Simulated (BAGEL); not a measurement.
# C5H4O2 (SMILES O=c1ccocc1): HF/3-21G (density fitting with cc-pvqz-jkfit)

What is the vertical singlet–triplet gap of C5H4O2 at HF/3-21G (density fitting with cc-pvqz-jkfit)? 

The results are computed with BAGEL 1.2.2.

### Step 1. The structure to begin with

C5H4O2: 11 atoms, total charge 0, spin state singlet. SMILES: `O=c1ccocc1`. The shape is that of a PBE0-D4/def2-TZVP optimisation.

Bond lengths: O1–C2 1.218 Å, C2–C3 1.460 Å, C3–C4 1.338 Å, C4–O5 1.346 Å, O5–C6 1.346 Å, C2–C7 1.460 Å, C6–C7 1.338 Å, C3–H8 1.082 Å, C4–H9 1.082 Å, C6–H10 1.082 Å, C7–H11 1.082 Å. Some angles: O1–C2–C3 123.7°, O1–C2–C7 123.7°, C3–C2–C7 112.6°, C2–C3–C4 121.0°, C3–C4–O5 123.8°, C4–O5–C6 117.7°, O5–C6–C7 123.8°, C2–C7–C6 121.0°, C2–C3–H8 119.1°, C4–C3–H8 119.9°.

### Step 2. A single-point energy at HF/3-21G (density fitting with cc-pvqz-jkfit)

Contents of input.json:

```json
{ "bagel": [

{
  "title": "molecule",
  "basis": "3-21g",
  "df_basis": "cc-pvqz-jkfit",
  "angstrom": "true",
  "geometry": [
    { "atom": "O", "xyz": [    0.368290,   -2.405260,   -0.429530 ] },
    { "atom": "C", "xyz": [    0.186680,   -1.219280,   -0.217740 ] },
    { "atom": "C", "xyz": [   -0.411980,   -0.697700,    1.007220 ] },
    { "atom": "C", "xyz": [   -0.586430,    0.616770,    1.183530 ] },
    { "atom": "O", "xyz": [   -0.236930,    1.547640,    0.276390 ] },
    { "atom": "C", "xyz": [    0.320100,    1.122810,   -0.872880 ] },
    { "atom": "C", "xyz": [    0.543900,   -0.164110,   -1.161140 ] },
    { "atom": "H", "xyz": [   -0.716800,   -1.391090,    1.780000 ] },
    { "atom": "H", "xyz": [   -1.022260,    1.071150,    2.063720 ] },
    { "atom": "H", "xyz": [    0.559130,    1.953880,   -1.523490 ] },
    { "atom": "H", "xyz": [    0.996320,   -0.434820,   -2.106090 ] }
  ]
},
{ "title": "hf" },
{ "title": "print", "file": "orbitals.molden", "orbitals": "true" }

]}
```

Command:

```sh
$ BAGEL_NUM_THREADS=1 BAGEL input.json > input.out
```

Standard output:

```text
* using 1 threads per process

  ===============================================================
  ===============================================================

  *** Geometry ***

  { "atom" : "O", "xyz" : [      0.695967,     -4.545283,     -0.811694 ] },
  { "atom" : "C", "xyz" : [      0.352774,     -2.304105,     -0.411469 ] },
  { "atom" : "C", "xyz" : [     -0.778529,     -1.318462,      1.903370 ] },
  { "atom" : "C", "xyz" : [     -1.108192,      1.165526,      2.236548 ] },
  { "atom" : "O", "xyz" : [     -0.447733,      2.924616,      0.522301 ] },
  { "atom" : "C", "xyz" : [      0.604901,      2.121803,     -1.649504 ] },
  { "atom" : "C", "xyz" : [      1.027822,     -0.310123,     -2.194237 ] },
  { "atom" : "H", "xyz" : [     -1.354556,     -2.628779,      3.363713 ] },
  { "atom" : "H", "xyz" : [     -1.931791,      2.024180,      3.899866 ] },
  { "atom" : "H", "xyz" : [      1.056603,      3.692298,     -2.878979 ] },
  { "atom" : "H", "xyz" : [      1.882772,     -0.821691,     -3.979933 ] },

  Number of auxiliary basis functions:      946

  Since a DF basis is specified, we compute 2- and 3-index integrals:
    o Being stored without compression. Storage requirement is 0.038 GB

  Number of basis functions:       71
  Number of electrons      :       50

    * METHOD: MOLECULE                             1.16

  *** RHF ***

  === Nuclear Repulsion ===
   275.7750548092

      * DIIS with orbital gradients will be used.

  === RHF iteration (3-21g) ===
      0       -339.24041901          0.02063178           0.22
      1       -339.36204380          0.01558202           0.22
      2       -339.44925067          0.00225393           0.22
      3       -339.45278977          0.00093664           0.22
      4       -339.45329181          0.00027580           0.22
      5       -339.45343970          0.00012485           0.22
      6       -339.45346258          0.00005297           0.22
      7       -339.45346568          0.00001359           0.22
      8       -339.45346579          0.00000694           0.22
      9       -339.45346581          0.00000276           0.22
     10       -339.45346581          0.00000113           0.22
     11       -339.45346581          0.00000025           0.22
     12       -339.45346581          0.00000012           0.22
     13       -339.45346581          0.00000006           0.22
     14       -339.45346581          0.00000002           0.22
     15       -339.45346581          0.00000001           0.23
    * SCF iteration converged.

    * Permanent dipole moment:
           (    0.224768,    -1.467922,    -0.262136) a.u.

    * METHOD: HF                                   3.90

    * METHOD: PRINT                                0.01

  ===============================================================
```

Run time: 5.4 s. Hardware: 1 thread of Arm Neoverse V2, shared host; peak memory 0.18 GiB.

### Step 3. The triplet, same level

Contents of hf.json:

```json
{ "bagel": [

{
  "title": "molecule",
  "basis": "3-21g",
  "df_basis": "cc-pvqz-jkfit",
  "angstrom": true,
  "geometry": [
    { "atom": "O", "xyz": [    0.368290,   -2.405260,   -0.429530 ] },
    { "atom": "C", "xyz": [    0.186680,   -1.219280,   -0.217740 ] },
    { "atom": "C", "xyz": [   -0.411980,   -0.697700,    1.007220 ] },
    { "atom": "C", "xyz": [   -0.586430,    0.616770,    1.183530 ] },
    { "atom": "O", "xyz": [   -0.236930,    1.547640,    0.276390 ] },
    { "atom": "C", "xyz": [    0.320100,    1.122810,   -0.872880 ] },
    { "atom": "C", "xyz": [    0.543900,   -0.164110,   -1.161140 ] },
    { "atom": "H", "xyz": [   -0.716800,   -1.391090,    1.780000 ] },
    { "atom": "H", "xyz": [   -1.022260,    1.071150,    2.063720 ] },
    { "atom": "H", "xyz": [    0.559130,    1.953880,   -1.523490 ] },
    { "atom": "H", "xyz": [    0.996320,   -0.434820,   -2.106090 ] }
  ]
},
{
  "title": "uhf",
  "nopen": 2
},
{
  "title": "print",
  "file": "orbitals.molden",
  "orbitals": true
}

]}
```

Command:

```sh
$ BAGEL_NUM_THREADS=1 BAGEL hf.json > hf.out
```

Standard output:

```text
* using 1 threads per process

  ===============================================================
  ===============================================================

  *** Geometry ***

  { "atom" : "O", "xyz" : [      0.695967,     -4.545283,     -0.811694 ] },
  { "atom" : "C", "xyz" : [      0.352774,     -2.304105,     -0.411469 ] },
  { "atom" : "C", "xyz" : [     -0.778529,     -1.318462,      1.903370 ] },
  { "atom" : "C", "xyz" : [     -1.108192,      1.165526,      2.236548 ] },
  { "atom" : "O", "xyz" : [     -0.447733,      2.924616,      0.522301 ] },
  { "atom" : "C", "xyz" : [      0.604901,      2.121803,     -1.649504 ] },
  { "atom" : "C", "xyz" : [      1.027822,     -0.310123,     -2.194237 ] },
  { "atom" : "H", "xyz" : [     -1.354556,     -2.628779,      3.363713 ] },
  { "atom" : "H", "xyz" : [     -1.931791,      2.024180,      3.899866 ] },
  { "atom" : "H", "xyz" : [      1.056603,      3.692298,     -2.878979 ] },
  { "atom" : "H", "xyz" : [      1.882772,     -0.821691,     -3.979933 ] },

  Number of auxiliary basis functions:      946

  Since a DF basis is specified, we compute 2- and 3-index integrals:
    o Being stored without compression. Storage requirement is 0.038 GB

  Number of basis functions:       71
  Number of electrons      :       50

    * METHOD: MOLECULE                             1.17

  *** Open-shell HF ***

  === Nuclear Repulsion ===
   275.7750548092

      * DIIS with orbital gradients will be used.

  === UHF iteration (3-21g) ===
      0       -338.98834111          0.04188442           0.44
      1       -338.88330411          0.05685614           0.44
      2       -338.66022539          0.06670109           0.43
      3       -339.31490227          0.01302835           0.43
      4       -339.35034308          0.00415956           0.43
      5       -339.35724711          0.00122264           0.44
      6       -339.36085910          0.00050333           0.44
      7       -339.36259919          0.00028204           0.44
      8       -339.36383244          0.00017054           0.44
      9       -339.36444029          0.00014166           0.44
     10       -339.36514769          0.00008941           0.43
     11       -339.36537973          0.00004582           0.45
     12       -339.36543009          0.00002082           0.44
     13       -339.36544163          0.00000767           0.44
     14       -339.36544233          0.00000329           0.44
     15       -339.36544282          0.00000160           0.44
     16       -339.36544291          0.00000093           0.44
     17       -339.36544295          0.00000050           0.44
     18       -339.36544295          0.00000028           0.44
     19       -339.36544295          0.00000013           0.44
     20       -339.36544295          0.00000005           0.44
     21       -339.36544295          0.00000001           0.44
     22       -339.36544295          0.00000000           0.44
    * SCF iteration converged.

    * S^2 (UHF) is 2.3470

    * Permanent dipole moment:
           (    0.015935,    -0.104054,    -0.018567) a.u.

    * METHOD: UHF                                 10.46

    * METHOD: PRINT                                0.01

  ===============================================================
```

It took 12 s on 1 thread of Arm Neoverse V2, shared host; peak memory 0.18 GiB.

### Step 4. Summary of results

Level: HF/3-21G (density fitting with cc-pvqz-jkfit).

| quantity | value |
| --- | --- |
| singlet: total energy | -339.45347 Eh |
| singlet: dipole moment | 3.83 D |
| singlet: HOMO energy | -9.64 eV |
| singlet: LUMO energy | 3.00 eV |
| singlet: HOMO–LUMO gap | 12.65 eV |
| triplet: total energy | -339.36544 Eh |
| triplet: dipole moment | 0.27 D |
| triplet: ⟨S²⟩ | 2.347 |
| vertical energy of the triplet above the singlet | 2.395 eV |

In words: At this shape the triplet lies 2.40 eV (55 kcal/mol) above the singlet. ⟨S²⟩ (triplet) is 2.35 where a pure triplet has 2.00: the reference is spin-contaminated.
